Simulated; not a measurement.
Program: an electronic-structure code.

Input:

```yaml
crystal:
  lattice:
    - [5.7401, -4.0008, 0.0]
    - [5.7401, 4.0008, 0.0]
    - [-2.254186, 0.0, 5.491658]
  atoms:
    - { symbol: Mg, position: [-0.02755615, 0.0147354, 0.00066528] }
    - { symbol: H, position: [0.72918219, 0.36743106, 0.14516077] }
    - { symbol: H, position: [0.57445868, 0.27065851, 0.85869701] }
    - { symbol: H, position: [0.29788074, 0.65532759, 0.84165856] }
    - { symbol: H, position: [0.40081519, 0.74520033, 0.14686965] }
    - { symbol: H, position: [1.09628737, 0.87073007, 0.29124478] }
    - { symbol: H, position: [0.25997585, 0.0359227, 0.72239478] }
    - { symbol: H, position: [0.80262538, 0.95463935, 0.37159836] }
    - { symbol: Cl, position: [0.32254146, 0.29331942, 0.36345748] }
    - { symbol: Cl, position: [0.67333359, 0.69432911, 0.62353726] }
    - { symbol: O, position: [0.21507826, 0.12863357, 0.29120301] }
    - { symbol: O, position: [0.76610009, 0.86268064, 0.67069235] }
    - { symbol: O, position: [0.20524758, 0.45428696, 0.22657573] }
    - { symbol: O, position: [0.47710212, 0.79006503, 0.70329906] }
    - { symbol: O, position: [0.81238166, 0.54502134, 0.76365591] }
    - { symbol: O, position: [0.51867245, 0.21081373, 0.2904574] }
    - { symbol: O, position: [0.35365847, 0.35821206, 0.61000157] }
    - { symbol: O, position: [0.62621159, 0.61451458, 0.35421765] }
    - { symbol: O, position: [0.72525805, 0.28211175, -0.00024649] }
    - { symbol: O, position: [0.28478452, 0.75939174, 0.02030905] }
    - { symbol: O, position: [0.92886573, 0.90337821, 0.27166384] }
    - { symbol: O, position: [0.11343382, 0.10060393, 0.81617193] }
basis:
  ecutwfc: 420.0
kpoints:
  mp_grid: { grid: [2, 2, 2] }
hamiltonian:
  xc: pbesol
scf:
  occupations: { method: fermi_dirac, width: 0.05 }
  lower_state_search: "off"
  max_iter: 66
md:
  timestep: 0.5
  n_steps: 25
  ensemble: nvt_nose_hoover
  temperature: 1920.0
  initial_velocities: maxwell_boltzmann
  seed: 901748
  nose_hoover: { tau: 200.0, chain_length: 5 }
  dt: 0.5
```

Launched with:

```bash
$ dft run input.yaml --threads 1 --pin off --max-ram 3072MiB --backend cpu --events-out ev --progress --plain --runs-dir out
```

Q: Does this input run?

A: The program refused the input.

```
Error: YAML parse error: error: line 47 column 3: unknown field `dt`, expected one of timestep, n_steps, ensemble, temperature, temperature_schedule, friction, pressure, stress_2d, fix_cell, beads, quantum_up_to, nose_hoover, initial_velocities, initial_site_velocities, seed, constraints, density_extrapolation, masses
  --> <input>:47:3
   |
45 |   seed: 901748
46 |   nose_hoover: { tau: 200.0, chain_length: 5 }
47 |   dt: 0.5
   |   ^ unknown field `dt`, expected one of timestep, n_steps, ensemble, temperature, temperature_schedule, friction, pressure, stress_2d, fix_cell, beads, quantum_up_to, nose_hoover, initial_velocities, initial_site_velocities, seed, constraints, density_extrapolation, masses
48 | checkpoint: { write: ck, compress: false, write_wavefunctions: fals…
```

Run time: the PBEsol dynamics run behind this (22 atoms in its input) lasted 0.03 s of wall time on one thread of Intel Xeon Platinum 8259CL (Skylake/Cascade Lake). The host was shared, so the time is rough. The program was a development build.
